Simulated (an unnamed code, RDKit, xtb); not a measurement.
**C4H9F2NSi: ranking a sample of isomers**

Which of a sample of isomers of C4H9F2NSi is the most stable in the gas at 298.15 K, and what are its properties? The sample is small against all isomers, and the most stable one of this formula need not be in it.

The funnel: GFN2-xTB relaxations, single points with a density functional, relaxations at PBE0-D3(BJ)/def2-SVP, harmonic vibrations (at GFN2-xTB), and a last energy at a higher level. All values are calculated.

### 1 Candidates

Isomers were taken from a list of plausible structures; this is a sample, not all of them. That gives 14 candidates.

| label | SMILES | spin |
| --- | --- | --- |
| c049 | F[C@@H]1[C@@H](N[SiH3])C[C@@H]1F | singlet |
| c083 | CN[C@@H]1C[C@H](F)[Si@@H]1F | singlet |
| c106 | C[C@]1(C(F)F)C[SiH2]N1 | singlet |
| c183 | CN[SiH2]/C(F)=C(\C)F | singlet |
| c216 | FC(F)[C@@H]1CC[SiH2]N1 | singlet |
| c234 | FC(F)[SiH2]CN1CC1 | singlet |
| c250 | C=CCC(F)(F)[SiH2]N | singlet |
| c312 | FC(F)[C@@H]1C[SiH2]CN1 | singlet |
| c343 | FC(F)[C@@H]1C[C@H]1N[SiH3] | singlet |
| c424 | CC(F)(F)[SiH2]N1CC1 | singlet |
| c595 | CN1CC(F)(F)C[SiH2]1 | singlet |
| c596 | F[C@@H]1[C@H](F)C[C@@H]1N[SiH3] | singlet |
| c669 | F[C@@H]1[C@@H](F)C[C@H]1N[SiH3] | singlet |
| c856 | C[Si@@]1(F)C[C@@H](F)CN1 | singlet |

Candidates are built by distance geometry, with a force field where one applies, in up to four conformers (letters a to d).

### 2 First filter: tight binding

All 52 starts are relaxed the same way. One of them, c183b (taken from a list of plausible isomers, embedded by distance geometry and MMFF94), in full:

Contents of start.xyz:

```xyz
17
c183b
C     -2.246741    -1.534727    -0.131687
C      1.428854     0.633242     0.367704
C      1.318725     1.719045     1.100044
C      0.258836     2.012727     2.167810
F      2.453020     0.594839    -0.586424
F      2.183479     2.697678     0.864223
N     -1.171881    -0.570164    -0.169719
Si     0.423884    -0.879612     0.409478
H     -2.480920    -1.852381     0.869243
H     -2.064596    -2.423637    -0.756933
H     -3.165049    -1.053801    -0.502974
H     -1.067460    -0.178443    -1.116321
H      0.950357    -1.964109    -0.481405
H      0.273885    -1.422302     1.785171
H     -0.364020     1.191656     2.333550
H     -0.299110     2.871758     1.808625
H      0.777205     2.296565     3.068702
```

Run with:

```console
xtb start.xyz --gfn 2 --opt
```

Standard output (excerpt; [...] marks lines left out):

```text
* xtb version 6.7.1
[...]
          :  # basis functions                  47          :
[...]
          :  # electrons                        48          :
[...]
          :  Hamiltonian                  GFN2-xTB          :
[...]
          :  net charge                          0          :
          :  unpaired electrons                  0          :
[...]
   *** convergence criteria satisfied after 12 iterations ***
[...]
   *** GEOMETRY OPTIMIZATION CONVERGED AFTER 23 ITERATIONS ***
[...]
   *** convergence criteria satisfied after 3 iterations ***
[...]
         ::                     SUMMARY                     ::
         :::::::::::::::::::::::::::::::::::::::::::::::::::::
         :: total energy             -27.260120190537 Eh    ::
         :: gradient norm              0.000647831203 Eh/a0 ::
         :: HOMO-LUMO gap              4.163124570088 eV    ::
         ::.................................................::
         :: SCC energy               -27.525989178214 Eh    ::
         :: -> isotropic ES            0.046093236965 Eh    ::
         :: -> anisotropic ES          0.003455830534 Eh    ::
         :: -> anisotropic XC         -0.002415220461 Eh    ::
         :: -> dispersion             -0.011200260560 Eh    ::
         :: repulsion energy           0.265868987677 Eh    ::
         :: add. restraining           0.000000000000 Eh    ::
         :: total charge              -0.000000000000 e     ::
         :::::::::::::::::::::::::::::::::::::::::::::::::::::
[...]
        24        2.0000           -0.3867450             -10.5239 (HOMO)
        25                         -0.2337530              -6.3607 (LUMO)
[...]
     #   Z          covCN         q      C6AA      α(0)
     1   6          3.717    -0.032    21.272     6.589
     2   6          2.646    -0.001    28.042     8.663
     3   6          2.755     0.141    24.919     8.174
     4   6          3.756    -0.132    23.085     6.851
     5   9          0.794    -0.237    11.625     4.028
     6   9          0.787    -0.221    11.453     3.998
     7   7          2.588    -0.319    28.215     7.889
     8  14          3.584     0.470    99.081    19.133
     9   1          0.925     0.036     2.496     2.471
    10   1          0.924     0.028     2.622     2.532
    11   1          0.924     0.044     2.401     2.423
    12   1          0.861     0.156     1.360     1.827
    13   1          0.917    -0.063     4.427     3.291
    14   1          0.917    -0.082     4.975     3.489
[...]
     #   Z sym  total        # sym  WBO       # sym  WBO       # sym  WBO
 ---------------------------------------------------------------------------
     1   6      3.981 --     7      1.038     9      0.993    11      0.981
                            10      0.981
     2   6      3.826 --     3      1.806     5      0.970     8      0.821
     3   6      3.886 --     2      1.806     4      1.032     6      0.954
     4   6      3.992 --     3      1.032    15      0.977    16      0.967
                            17      0.964
     5   9      1.075 --     2      0.970
     6   9      1.097 --     3      0.954
     7   7      3.280 --     8      1.160     1      1.038    12      0.956
     8  14      3.797 --     7      1.160    13      0.885    14      0.883
                             2      0.821
     9   1      0.999 --     1      0.993
    10   1      0.999 --     1      0.981
[...]
molecular dipole:
                 x           y           z       tot (Debye)
 q only:       -1.669      -0.854       0.426
   full:       -1.696      -0.672       0.252       4.681
molecular quadrupole (traceless):
[...]
          | TOTAL ENERGY              -27.260120190537 Eh   |
          | GRADIENT NORM               0.000647831203 Eh/α |
          | HOMO-LUMO GAP               4.163124570088 eV   |
           -------------------------------------------------
[...]
```

Hardware: 4 threads of Arm Neoverse V1, shared host.

### 3 Distinct minima at GFN2-xTB

52 of the 52 relaxations converged; 6 ended on a minimum already found. 46 distinct structures remain, the lowest 22 here:

| label | start | SMILES after | spin | energy (kcal/mol) |
| --- | --- | --- | --- | --- |
| c856a | drawn | C[Si@@]1(F)C[C@@H](F)CN1 | singlet | 0.0 |
| c856b | drawn | C[Si@@]1(F)C[C@@H](F)CN1 | singlet | 0.0 |
| c595a | drawn | CN1CC(F)(F)C[SiH2]1 | singlet | 23.7 |
| c216d | drawn | FC(F)[C@@H]1CC[SiH2]N1 | singlet | 29.9 |
| c216b | drawn | FC(F)[C@@H]1CC[SiH2]N1 | singlet | 30.3 |
| c216c | drawn | FC(F)[C@@H]1CC[SiH2]N1 | singlet | 30.9 |
| c216a | drawn | FC(F)[C@@H]1CC[SiH2]N1 | singlet | 31.3 |
| c083b | drawn | CN[C@@H]1C[C@H](F)[Si@@H]1F | singlet | 36.4 |
| c083c | drawn | CN[C@@H]1C[C@H](F)[Si@@H]1F | singlet | 37.2 |
| c669d | drawn | F[C@@H]1[C@@H](F)C[C@H]1N[SiH3] | singlet | 37.8 |
| c669b | drawn | F[C@@H]1[C@@H](F)C[C@H]1N[SiH3] | singlet | 38.3 |
| c083d | drawn | CN[C@@H]1C[C@H](F)[Si@@H]1F | singlet | 38.3 |
| c083a | drawn | CN[C@@H]1C[C@H](F)[Si@@H]1F | singlet | 38.4 |
| c106c | drawn | C[C@]1(C(F)F)C[SiH2]N1 | singlet | 39.0 |
| c106a | drawn | C[C@]1(C(F)F)C[SiH2]N1 | singlet | 39.1 |
| c106b | drawn | C[C@]1(C(F)F)C[SiH2]N1 | singlet | 39.4 |
| c669a | drawn | F[C@@H]1[C@@H](F)C[C@H]1N[SiH3] | singlet | 39.6 |
| c596c | drawn | F[C@@H]1[C@H](F)C[C@@H]1N[SiH3] | singlet | 42.8 |
| c596b | drawn | F[C@@H]1[C@H](F)C[C@@H]1N[SiH3] | singlet | 43.0 |
| c596d | drawn | F[C@@H]1[C@H](F)C[C@@H]1N[SiH3] | singlet | 43.3 |
| c049a | drawn | F[C@@H]1[C@@H](N[SiH3])C[C@@H]1F | singlet | 43.5 |
| c049d | drawn | F[C@@H]1[C@@H](N[SiH3])C[C@@H]1F | singlet | 43.6 |

### 4 Second filter: single points

A choice of the minima (the low ones first, few conformers of a pattern, up to a cap) and the lowest that fell apart get a single point at r2SCAN-D4/def2-SVP on the tight-binding geometry, and one at HF/STO-3G for comparison. The lowest singlets are also tried as triplets at the same geometry (label ending in t). The first, c856a:

Contents of input.yaml:

```yaml
crystal:
  periodic: [false, false, false]
  atoms:
    - {symbol: C, position_ang: [-0.539880, -0.902973, 2.025727]}
    - {symbol: C, position_ang: [-0.809116, 1.869584, 0.311257]}
    - {symbol: C, position_ang: [0.600818, 2.419442, 0.160415]}
    - {symbol: C, position_ang: [1.428540, 1.471638, -0.708313]}
    - {symbol: F, position_ang: [-1.627052, -0.758411, -0.580908]}
    - {symbol: F, position_ang: [1.187287, 2.477168, 1.416472]}
    - {symbol: N, position_ang: [0.952853, 0.126939, -0.469675]}
    - {symbol: Si, position_ang: [-0.532216, -0.006839, 0.363962]}
    - {symbol: H, position_ang: [-1.550374, -0.992669, 2.411242]}
    - {symbol: H, position_ang: [0.059733, -0.384686, 2.766627]}
    - {symbol: H, position_ang: [-0.142308, -1.907080, 1.916211]}
    - {symbol: H, position_ang: [-1.275148, 2.305838, 1.190000]}
    - {symbol: H, position_ang: [-1.399831, 2.151500, -0.557245]}
    - {symbol: H, position_ang: [0.631811, 3.446961, -0.219598]}
    - {symbol: H, position_ang: [1.308447, 1.748168, -1.763776]}
    - {symbol: H, position_ang: [2.485228, 1.569732, -0.440526]}
    - {symbol: H, position_ang: [1.567531, -0.608201, -0.766123]}
basis:
  gaussian: {orbitals: def2-SVP}
total_charge: 0
hamiltonian: {xc: {name: r2SCAN}, dispersion: d4}
scf: {lower_state_search: "off"}
```

Run with:

```console
dft run input.yaml --threads 4 --pin off --max-ram 7830MiB --events-out events.jsonl --progress --plain --runs-dir runs
```

Standard output (excerpt; [...] marks lines left out):

```text
Warning: RAYON_NUM_THREADS=4 ignored (pool sized by the plan → 4); use --threads N
Functional definition: r2SCAN
  name "r2SCAN"
[...]
1818 factors; their error is unknown
[...]
mean field -19081.72556207 eV, -701.2404803478 hartree, gradient 3.8e-6 eV, S^2 0.000000; 0 other end points of the search recorded, 0 dependent functions left out
reference -19081.72557328 eV, -701.2404807599 hartree; 36, 36 occupied and 125, 125 virtual orbitals, 1818 factors
Total energy: -19081.83898069 eV, -701.2446484053 hartree
Checks for a lower state left out: stability, starts, cluster_reference, orbital_swaps, neighbouring_geometries, increment
```

Wall time 2.6 s (4 threads of Arm Neoverse V1, shared host); peak memory 0.23 GiB.

Relative energies in kcal/mol, each column from its lowest structure that stays in one piece:

| label | SMILES | spin | GFN2-xTB | HF/STO-3G | r2SCAN-D4/def2-SVP |
| --- | --- | --- | --- | --- | --- |
| c856a | C[Si@@]1(F)C[C@@H](F)CN1 | singlet | 0.0 | 1.0 | 0.0 |
| c856b | C[Si@@]1(F)C[C@@H](F)CN1 | singlet | 0.0 | 0.0 | 0.7 |
| c216d | FC(F)[C@@H]1CC[SiH2]N1 | singlet | 29.9 | 29.2 | 52.1 |
| c595a | CN1CC(F)(F)C[SiH2]1 | singlet | 23.7 | 27.9 | 55.3 |
| c856at | C[Si@@]1(F)C[C@@H](F)CN1 | triplet | – | – | 149.5 |
| c216dt | FC(F)[C@@H]1CC[SiH2]N1 | triplet | – | – | 185.9 |

### 5 Relaxing the best candidates

3 candidates are relaxed at PBE0-D3(BJ)/def2-SVP (chosen among the lowest in one piece, one conformer a pattern). The first, c856a:

input.yaml, as its differences from that of step 4:

```diff
@@ -9,3 +9,3 @@
     - {symbol: F, position_ang: [1.187287, 2.477168, 1.416472]}
-    - {symbol: N, position_ang: [0.952853, 0.126939, -0.469675]}
+    - {symbol: "N", position_ang: [0.952853, 0.126939, -0.469675]}
     - {symbol: Si, position_ang: [-0.532216, -0.006839, 0.363962]}
@@ -21,5 +21,10 @@
 basis:
-  gaussian: {orbitals: def2-SVP}
-total_charge: 0
-hamiltonian: {xc: {name: r2SCAN}, dispersion: d4}
-scf: {lower_state_search: "off"}
+  gaussian:
+    orbitals: def2-SVP
+hamiltonian:
+  xc: {name: PBE0}
+  dispersion: d3bj
+scf:
+  lower_state_search: off
+relax:
+  f_tol: 0.006
```

Run with:

```console
dft run input.yaml --threads 4 --pin off --max-ram 7830MiB --events-out events.jsonl --progress --plain --runs-dir runs
```

Standard output (excerpt; [...] marks lines left out):

```text
Warning: RAYON_NUM_THREADS=4 ignored (pool sized by the plan → 4); use --threads N
[...]
Functional definition: PBE0
  name "PBE0"
[...]
1763 factors; integrals over basis functions are off by at most 3.5e-4 eV
[...]
mean field -19072.97975608 eV, -700.9190779058 hartree, gradient 3.8e-6 eV, S^2 0.000000; 0 other end points of the search recorded, 0 dependent functions left out
[...]
reference -19072.97978603 eV, -700.9190790066 hartree; 36, 36 occupied and 125, 125 virtual orbitals, 1763 factors
relax step   1: F+E_penalty+E_count = -19073.35489471 eV  Δ(F+E_penalty+E_count) = +0.000e0 eV  max|allowed force component| = 9.267e-1 eV/Å  Δτ_max = 0.0000 Å  (16 SCF iters, accepted)
[...]
relax step   7: F+E_penalty+E_count = -19073.44087167 eV  Δ(F+E_penalty+E_count) = -3.678e-5 eV  max|allowed force component| = 9.391e-3 eV/Å  Δτ_max = 0.0057 Å  (13 SCF iters, accepted)
[...]
Atom 8 at    -1.578183    -0.939438     2.401109 Å, force    -0.000422     0.000056     0.000621 eV/Å
Atom 9 at     0.090017    -0.371262     2.712815 Å, force     0.000235    -0.000164     0.000349 eV/Å
Atom 10 at    -0.192052    -1.924631     1.880784 Å, force     0.000122    -0.000971     0.000026 eV/Å
Atom 11 at    -1.294794     2.317043     1.201382 Å, force    -0.000372     0.000345     0.000967 eV/Å
Atom 12 at    -1.401681     2.105301    -0.563206 Å, force     0.000104     0.000523     0.000518 eV/Å
Atom 13 at     0.647393     3.445014    -0.193428 Å, force    -0.000502     0.000489    -0.000724 eV/Å
Atom 14 at     1.216202     1.739045    -1.783746 Å, force     0.000126     0.000662    -0.000383 eV/Å
Atom 15 at     2.486767     1.648027    -0.539168 Å, force     0.000844    -0.000040     0.000163 eV/Å
Atom 16 at     1.633017    -0.627785    -0.673239 Å, force    -0.000390    -0.001041     0.000255 eV/Å
Dipole moment:     0.191378     0.073264    -0.096644 e Å
Checks for a lower state left out: stability, starts, cluster_reference, orbital_swaps, neighbouring_geometries, increment
```

It took 26 s on 4 threads of Arm Neoverse V1, shared host; peak memory 0.46 GiB.

Energy change by step (eV): 0.0000, -0.0721, -0.0830, -0.0851, -0.0858, -0.0859, -0.0860, -0.0860.

After the run. Some bond lengths: C2–C3 1.523 Å, C3–C4 1.526 Å, C3–F6 1.387 Å, C4–N7 1.448 Å, C1–Si8 1.855 Å, C2–Si8 1.881 Å, F5–Si8 1.638 Å, N7–Si8 1.720 Å, C1–H9 1.101 Å, C1–H10 1.100 Å, C1–H11 1.101 Å, C2–H12 1.099 Å, C2–H13 1.103 Å, C3–H14 1.104 Å, C4–H15 1.109 Å, C4–H16 1.103 Å. Some angles: C2–C3–C4 109.2°, C2–C3–F6 107.7°, C4–C3–F6 108.3°, C3–C2–Si8 102.5°, C3–C4–N7 106.9°, C4–N7–Si8 114.2°, C1–Si8–C2 119.6°, C1–Si8–F5 105.6°, C1–Si8–N7 115.8°, C2–Si8–F5 110.2°.

### 6 The relaxed candidates

| label | spin | r2SCAN-D4/def2-SVP (kcal/mol) | PBE0-D3(BJ)/def2-SVP, relaxed (kcal/mol) | time |
| --- | --- | --- | --- | --- |
| c856a | singlet | 0.0 | 0.0 | 26 s |
| c216d | singlet | 52.1 | 50.4 | 26 s |
| c595a | singlet | 55.3 | 54.0 | 34 s |

c856a: Some bond lengths: C2–C3 1.523 Å, C3–C4 1.526 Å, C3–F6 1.387 Å, C4–N7 1.448 Å, C1–Si8 1.855 Å, C2–Si8 1.881 Å, F5–Si8 1.638 Å, N7–Si8 1.720 Å, C1–H9 1.101 Å, C1–H10 1.100 Å, C1–H11 1.101 Å, C2–H12 1.099 Å, C2–H13 1.103 Å, C3–H14 1.104 Å, C4–H15 1.109 Å, C4–H16 1.103 Å. Some angles: C2–C3–C4 109.2°, C2–C3–F6 107.7°, C4–C3–F6 108.3°, C3–C2–Si8 102.5°, C3–C4–N7 106.9°, C4–N7–Si8 114.2°, C1–Si8–C2 119.6°, C1–Si8–F5 105.6°, C1–Si8–N7 115.8°, C2–Si8–F5 110.2°.

c216d: Some bond lengths: C1–C2 1.512 Å, C2–C3 1.532 Å, C3–C4 1.534 Å, C1–F5 1.352 Å, C1–F6 1.356 Å, C2–N7 1.446 Å, C4–Si8 1.890 Å, N7–Si8 1.742 Å, C1–H9 1.105 Å, C2–H10 1.112 Å, C3–H11 1.100 Å, C3–H12 1.104 Å, C4–H13 1.099 Å, C4–H14 1.103 Å, Si8–H15 1.498 Å, Si8–H16 1.498 Å. Some angles: C1–C2–C3 111.8°, C1–C2–N7 110.1°, C3–C2–N7 107.0°, C2–C1–F5 110.3°, C2–C1–F6 109.6°, F5–C1–F6 107.6°, C2–C3–C4 108.8°, C3–C4–Si8 102.6°, C2–N7–Si8 113.8°, C4–Si8–N7 93.1°.

c595a: Some bond lengths: C2–C3 1.525 Å, C3–C4 1.516 Å, C3–F5 1.364 Å, C3–F6 1.355 Å, C1–N7 1.435 Å, C2–N7 1.442 Å, C4–Si8 1.890 Å, N7–Si8 1.740 Å, C1–H9 1.108 Å, C1–H10 1.101 Å, C1–H11 1.107 Å, C2–H12 1.110 Å, C2–H13 1.105 Å, C4–H14 1.101 Å, C4–H15 1.099 Å, Si8–H16 1.496 Å. Some angles: C2–C3–C4 110.4°, C2–C3–F5 108.8°, C2–C3–F6 110.2°, C4–C3–F5 108.4°, C4–C3–F6 112.6°, F5–C3–F6 106.3°, C3–C2–N7 107.3°, C3–C4–Si8 101.9°, C1–N7–C2 117.4°, C1–N7–Si8 128.4°.

### 7 Are they minima? Harmonic frequencies

The lowest few in one piece go on as finalists. In this search the thermal terms come from GFN2-xTB at its own nearest minimum. The first, c856a:

Contents of start.xyz:

```xyz
17
c856a
C     -0.557711    -0.891855     1.991603
C     -0.800769     1.865338     0.329870
C      0.614683     2.406578     0.178618
C      1.413960     1.472410    -0.725094
F     -1.627264    -0.750242    -0.576202
F      1.202196     2.406100     1.435283
N      1.017018     0.120844    -0.389617
Si    -0.522475     0.005624     0.367986
H     -1.578183    -0.939438     2.401109
H      0.090017    -0.371262     2.712815
H     -0.192052    -1.924631     1.880784
H     -1.294794     2.317043     1.201382
H     -1.401681     2.105301    -0.563206
H      0.647393     3.445014    -0.193428
H      1.216202     1.739045    -1.783746
H      2.486767     1.648027    -0.539168
H      1.633017    -0.627785    -0.673239
```

Run with:

```console
xtb start.xyz --gfn 2 --ohess tight
```

Standard output (excerpt; [...] marks lines left out):

```text
* xtb version 6.7.1
[...]
          :  # basis functions                  47          :
[...]
          :  # electrons                        48          :
[...]
          :  Hamiltonian                  GFN2-xTB          :
[...]
          :  net charge                          0          :
          :  unpaired electrons                  0          :
[...]
   *** convergence criteria satisfied after 12 iterations ***
[...]
   *** GEOMETRY OPTIMIZATION CONVERGED AFTER 11 ITERATIONS ***
[...]
   *** convergence criteria satisfied after 3 iterations ***
[...]
         ::                     SUMMARY                     ::
         :::::::::::::::::::::::::::::::::::::::::::::::::::::
         :: total energy             -27.350185275178 Eh    ::
         :: gradient norm              0.000465379960 Eh/a0 ::
         :: HOMO-LUMO gap              5.960447587394 eV    ::
         ::.................................................::
         :: SCC energy               -27.604100289235 Eh    ::
         :: -> isotropic ES            0.054342761360 Eh    ::
         :: -> anisotropic ES          0.004275911274 Eh    ::
         :: -> anisotropic XC          0.001584711577 Eh    ::
         :: -> dispersion             -0.011734355601 Eh    ::
         :: repulsion energy           0.253915014057 Eh    ::
         :: add. restraining           0.000000000000 Eh    ::
         :: total charge              -0.000000000000 e     ::
         :::::::::::::::::::::::::::::::::::::::::::::::::::::
[...]
        24        2.0000           -0.3779962             -10.2858 (HOMO)
        25                         -0.1589534              -4.3253 (LUMO)
[...]
molecular dipole:
                 x           y           z       tot (Debye)
 q only:        0.157      -0.244      -0.212
   full:        0.329       0.015      -0.238       1.033
molecular quadrupole (traceless):
[...]
          | TOTAL ENERGY              -27.350185275185 Eh   |
          | TOTAL ENTHALPY            -27.209034735167 Eh   |
          | TOTAL FREE ENERGY         -27.255070423683 Eh   |
          | GRADIENT NORM               0.000465410910 Eh/α |
[...]
```

### 8 Zero-point energy and free-energy terms

As xtb prints them, at 298.15 K, with its own treatment of low modes:

| label | SMILES | spin | lowest mode (cm⁻¹) | zero-point (kcal/mol) | G − E (kcal/mol) |
| --- | --- | --- | --- | --- | --- |
| c856a | C[Si@@]1(F)C[C@@H](F)CN1 | singlet | 48 | 81.8 | 59.7 |
| c216d | FC(F)[C@@H]1CC[SiH2]N1 | singlet | 60 | 79.6 | 58.2 |
| c595a | CN1CC(F)(F)C[SiH2]1 | singlet | 70 | 78.8 | 57.4 |

### 9 Energies at the top level

Single points at CCSD(T)/def2-SVP + MP2/def2-TZVPP - MP2/def2-SVP on the refined geometries decide the order.

c856a, CCSD(T)/def2-SVP:

Contents of input.yaml:

```yaml
crystal:
  periodic: [false, false, false]
  atoms:
    - {symbol: C, position_ang: [-0.557711, -0.891855, 1.991603]}
    - {symbol: C, position_ang: [-0.800769, 1.865338, 0.329870]}
    - {symbol: C, position_ang: [0.614683, 2.406578, 0.178618]}
    - {symbol: C, position_ang: [1.413960, 1.472410, -0.725094]}
    - {symbol: F, position_ang: [-1.627264, -0.750242, -0.576202]}
    - {symbol: F, position_ang: [1.202196, 2.406100, 1.435283]}
    - {symbol: "N", position_ang: [1.017018, 0.120844, -0.389617]}
    - {symbol: Si, position_ang: [-0.522475, 0.005624, 0.367986]}
    - {symbol: H, position_ang: [-1.578183, -0.939438, 2.401109]}
    - {symbol: H, position_ang: [0.090017, -0.371262, 2.712815]}
    - {symbol: H, position_ang: [-0.192052, -1.924631, 1.880784]}
    - {symbol: H, position_ang: [-1.294794, 2.317043, 1.201382]}
    - {symbol: H, position_ang: [-1.401681, 2.105301, -0.563206]}
    - {symbol: H, position_ang: [0.647393, 3.445014, -0.193428]}
    - {symbol: H, position_ang: [1.216202, 1.739045, -1.783746]}
    - {symbol: H, position_ang: [2.486767, 1.648027, -0.539168]}
    - {symbol: H, position_ang: [1.633017, -0.627785, -0.673239]}
basis:
  gaussian:
    orbitals: def2-SVP
correlation:
  method: ccsd_t
  frozen_orbitals: {H: 0, "N": 1, Si: 5, C: 1, F: 1}
```

Run with:

```console
dft run input.yaml --threads 4 --pin off --max-ram 7830MiB --events-out events.jsonl --progress --plain --runs-dir runs
```

Standard output (excerpt; [...] marks lines left out):

```text
Warning: RAYON_NUM_THREADS=4 ignored (pool sized by the plan → 4); use --threads N
Functional definition: HF
  name "HF"
[...]
1618 factors; integrals over basis functions are off by at most 1.2e-3 eV
[...]
mean field -19011.93656371 eV, -698.6757819629 hartree, gradient 1.6e-6 eV, S^2 0.000000; 0 other end points of the search recorded, 0 dependent functions left out
12 core orbitals not correlated: weight in the atoms' cores, before any rotation towards them, 1.000 or more for the frozen orbitals, at most 0.000 for the correlated occupied ones
reference -19011.93656371 eV, -698.6757819629 hartree; 24, 24 occupied and 125, 125 virtual orbitals, 1618 factors
second order -32.16688698 eV of doubles, -0.00000000 eV of singles
cycle   1  -33.05718948 eV  change   -8.9e-1 eV  update   1.2e-1
[...]
cycle   9  -33.95773902 eV  change   -9.8e-6 eV  update   2.0e-5
perturbative correction -0.89237847 eV, -0.0327943039 hartree
Total energy: -19046.78668120 eV, -699.9565001585 hartree
```

Run time: 74 s. Hardware: 4 threads of Arm Neoverse V1, shared host; peak memory 1.8 GiB.

[end of part 1 of 2]
